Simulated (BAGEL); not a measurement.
# PBE0/cc-pVDZ (density fitting with qzvpp-jkfit) run of CH5BClP (SMILES CB(P)Cl)

What is the energy change on altering one bond length of CH5BClP at PBE0/cc-pVDZ (density fitting with qzvpp-jkfit)? 

The results are computed with BAGEL 1.2.2.

2 further runs of the same task are left out: 2 set aside as unsound or not needed.

## 1. The system as given

CH5BClP: 9 atoms, total charge 0, spin state singlet. SMILES: `CB(P)Cl`. Geometry: relaxed at GFN2-xTB. This is one conformer, not always the lowest.

Bond lengths: C1–B2 1.579 Å, B2–P3 1.903 Å, B2–Cl4 1.712 Å, C1–H5 1.091 Å, C1–H6 1.089 Å, C1–H7 1.087 Å, P3–H8 1.382 Å, P3–H9 1.381 Å. Some angles: C1–B2–P3 121.7°, C1–B2–Cl4 120.2°, P3–B2–Cl4 117.6°, B2–C1–H5 109.3°, B2–C1–H6 112.5°, B2–C1–H7 113.4°, B2–P3–H8 98.4°, B2–P3–H9 98.6°, H5–C1–H6 105.8°, H5–C1–H7 107.2°.

## 2. A single-point energy at PBE0/cc-pVDZ (density fitting with qzvpp-jkfit)

job.json

```json
{ "bagel": [

{
  "title": "molecule",
  "basis": "cc-pvdz.json",
  "df_basis": "qzvpp-jkfit",
  "angstrom": true,
  "geometry": [
    { "atom": "C", "xyz": [   -0.104010,    1.173610,   -0.518770 ] },
    { "atom": "B", "xyz": [   -0.220220,   -0.393650,   -0.369930 ] },
    { "atom": "P", "xyz": [    0.906160,   -1.373220,    0.810870 ] },
    { "atom": "Cl", "xyz": [   -1.229290,   -1.287310,   -1.425480 ] },
    { "atom": "H", "xyz": [    0.849320,    1.422560,   -0.988050 ] },
    { "atom": "H", "xyz": [   -0.103370,    1.684690,    0.442660 ] },
    { "atom": "H", "xyz": [   -0.887940,    1.609040,   -1.133070 ] },
    { "atom": "H", "xyz": [   -0.025350,   -2.287020,    1.266340 ] },
    { "atom": "H", "xyz": [    0.814710,   -0.548720,    1.915420 ] }
  ]
},
{
  "title": "ks",
  "xc_func": "pbe0"
},
{
  "title": "print",
  "file": "orbitals.molden",
  "orbitals": true
}

]}
```

The basis set cc-pVDZ is read from a file made from the Basis Set Exchange's data (not shown).

On the command line:

```bash
$ BAGEL_NUM_THREADS=1 BAGEL job.json > job.out
```

The log of the run:

```text
* using 1 threads per process

  ===============================================================
  ===============================================================

  *** Geometry ***

  { "atom" : "C", "xyz" : [     -0.196550,      2.217801,     -0.980333 ] },
  { "atom" : "B", "xyz" : [     -0.416155,     -0.743891,     -0.699066 ] },
  { "atom" : "P", "xyz" : [      1.712394,     -2.595010,      1.532322 ] },
  { "atom" : "Cl", "xyz" : [     -2.323021,     -2.432663,     -2.693767 ] },
  { "atom" : "H", "xyz" : [      1.604982,      2.688249,     -1.867144 ] },
  { "atom" : "H", "xyz" : [     -0.195341,      3.183603,      0.836506 ] },
  { "atom" : "H", "xyz" : [     -1.677963,      3.040645,     -2.141192 ] },
  { "atom" : "H", "xyz" : [     -0.047905,     -4.321841,      2.393036 ] },
  { "atom" : "H", "xyz" : [      1.539579,     -1.036931,      3.619619 ] },

  Number of auxiliary basis functions:      496

  Since a DF basis is specified, we compute 2- and 3-index integrals:
    o Being stored without compression. Storage requirement is 0.031 GB

  Number of basis functions:       89
  Number of electrons      :       48

    * METHOD: MOLECULE                             0.25

  *** Kohn-Sham DFT ***

    * Removing 16950 points whose weight is below 1.00e-10
    * Grid points: 117204

  === Nuclear Repulsion ===
   185.1917277719

       - DIIS with orbital gradients will be used.

  === KS iteration (pbe0 / cc-pvdz.json) ===
      0       -833.55061448          0.09460894           0.44
      1       -793.17664157          0.14922023           0.42
      2       -831.89884302          0.10055858           0.42
      3       -851.44005303          0.11009418           0.42
      4       -862.48659935          0.07026925           0.44
      5       -866.33775723          0.03414124           0.45
      6       -867.07722214          0.01254105           0.43
      7       -867.07598442          0.01207492           0.43
      8       -867.19259540          0.00359503           0.45
      9       -867.19885511          0.00129793           0.43
     10       -867.19999121          0.00025464           0.42
     11       -867.20003626          0.00004719           0.45
     12       -867.20003757          0.00001440           0.42
     13       -867.20003775          0.00000332           0.42
     14       -867.20003775          0.00000116           0.43
     15       -867.20003776          0.00000035           0.43
     16       -867.20003776          0.00000015           0.43
     17       -867.20003776          0.00000004           0.42
     18       -867.20003776          0.00000001           0.42
     19       -867.20003776          0.00000001           0.42
    * SCF iteration converged.

    * Permanent dipole moment:
           (    0.068396,    -0.430706,    -0.262001) a.u.

    * METHOD: KS                                   9.21

    * METHOD: PRINT                                0.01

  ===============================================================
```

Run time: 9.9 s. Hardware: 1 thread of Arm Neoverse V2, shared host; peak memory 0.49 GiB.

## 3. The distorted shape

calc.json

```json
{ "bagel": [

{
  "title": "molecule",
  "basis": "cc-pvdz.json",
  "df_basis": "qzvpp-jkfit",
  "angstrom": true,
  "geometry": [
    { "atom": "C", "xyz": [   -0.104106,    1.096927,   -0.663025 ] },
    { "atom": "B", "xyz": [   -0.220316,   -0.470333,   -0.514185 ] },
    { "atom": "P", "xyz": [    0.906064,   -1.449903,    0.666615 ] },
    { "atom": "Cl", "xyz": [   -1.229386,   -1.363993,   -1.569735 ] },
    { "atom": "H", "xyz": [    0.849224,    1.345877,   -1.132305 ] },
    { "atom": "H", "xyz": [   -0.103370,    1.684690,    0.442660 ] },
    { "atom": "H", "xyz": [   -0.888036,    1.532357,   -1.277325 ] },
    { "atom": "H", "xyz": [   -0.025446,   -2.363703,    1.122085 ] },
    { "atom": "H", "xyz": [    0.814614,   -0.625403,    1.771165 ] }
  ]
},
{ "title": "ks", "xc_func": "pbe0", "charge": 0 },
{ "title": "print", "file": "orbitals.molden", "orbitals": true }

]}
```

The basis set cc-pVDZ is read from a file made from the Basis Set Exchange's data (not shown).

On the command line:

```bash
$ BAGEL_NUM_THREADS=1 BAGEL calc.json > calc.out
```

The log of the run:

```text
* using 1 threads per process

  ===============================================================
  ===============================================================

  *** Geometry ***

  { "atom" : "C", "xyz" : [     -0.196732,      2.072892,     -1.252936 ] },
  { "atom" : "B", "xyz" : [     -0.416337,     -0.888801,     -0.971669 ] },
  { "atom" : "P", "xyz" : [      1.712213,     -2.739920,      1.259720 ] },
  { "atom" : "Cl", "xyz" : [     -2.323203,     -2.577573,     -2.966369 ] },
  { "atom" : "H", "xyz" : [      1.604801,      2.543339,     -2.139746 ] },
  { "atom" : "H", "xyz" : [     -0.195341,      3.183603,      0.836506 ] },
  { "atom" : "H", "xyz" : [     -1.678145,      2.895735,     -2.413794 ] },
  { "atom" : "H", "xyz" : [     -0.048086,     -4.466751,      2.120433 ] },
  { "atom" : "H", "xyz" : [      1.539397,     -1.181840,      3.347017 ] },

  Number of auxiliary basis functions:      496

  Since a DF basis is specified, we compute 2- and 3-index integrals:
    o Being stored without compression. Storage requirement is 0.031 GB

  Number of basis functions:       89
  Number of electrons      :       48

    * METHOD: MOLECULE                             0.25

  *** Kohn-Sham DFT ***

    * Removing 16734 points whose weight is below 1.00e-10
    * Grid points: 117420

  === Nuclear Repulsion ===
   184.5731578703

       - DIIS with orbital gradients will be used.

  === KS iteration (pbe0 / cc-pvdz.json) ===
      0       -833.70317346          0.09231214           0.46
      1       -794.35003824          0.14915768           0.44
      2       -832.21983115          0.10013426           0.43
      3       -851.41071904          0.10978704           0.45
      4       -862.03656339          0.06971493           0.45
      5       -866.43534352          0.03124784           0.45
      6       -867.10706475          0.01057911           0.45
      7       -867.07916637          0.01160194           0.43
      8       -867.18362317          0.00329347           0.44
      9       -867.18863411          0.00119669           0.44
     10       -867.18964435          0.00019724           0.45
     11       -867.18967656          0.00003266           0.46
     12       -867.18967717          0.00001290           0.46
     13       -867.18967733          0.00000229           0.47
     14       -867.18967733          0.00000096           0.45
     15       -867.18967734          0.00000025           0.46
     16       -867.18967734          0.00000009           0.45
     17       -867.18967734          0.00000003           0.46
     18       -867.18967734          0.00000001           0.44
     19       -867.18967734          0.00000000           0.45
    * SCF iteration converged.

    * Permanent dipole moment:
           (    0.073312,    -0.413822,    -0.235700) a.u.

    * METHOD: KS                                   9.63

    * METHOD: PRINT                                0.01

  ===============================================================
```

It took 10 s on 1 thread of Arm Neoverse V2, shared host; peak memory 0.49 GiB.

## 4. What came out

At PBE0/cc-pVDZ (density fitting with qzvpp-jkfit):

| quantity | value |
| --- | --- |
| first shape: total energy | -867.20004 Eh |
| first shape: dipole moment | 1.29 D |
| first shape: HOMO energy | -7.30 eV |
| first shape: LUMO energy | -1.09 eV |
| first shape: HOMO–LUMO gap | 6.20 eV |
| distorted shape: total energy | -867.18968 Eh |
| distorted shape: dipole moment | 1.22 D |
| distorted shape: HOMO energy | -7.29 eV |
| distorted shape: LUMO energy | -1.15 eV |
| distorted shape: HOMO–LUMO gap | 6.14 eV |
| energy change with the C1–H6 bond stretched from 1.089 to 1.252 Å | 0.282 eV |

With the C1–H6 bond stretched from 1.089 to 1.252 Å the energy rises by 0.28 eV (6.5 kcal/mol). The first shape isn't relaxed at this level, so the change isn't measured from a minimum.
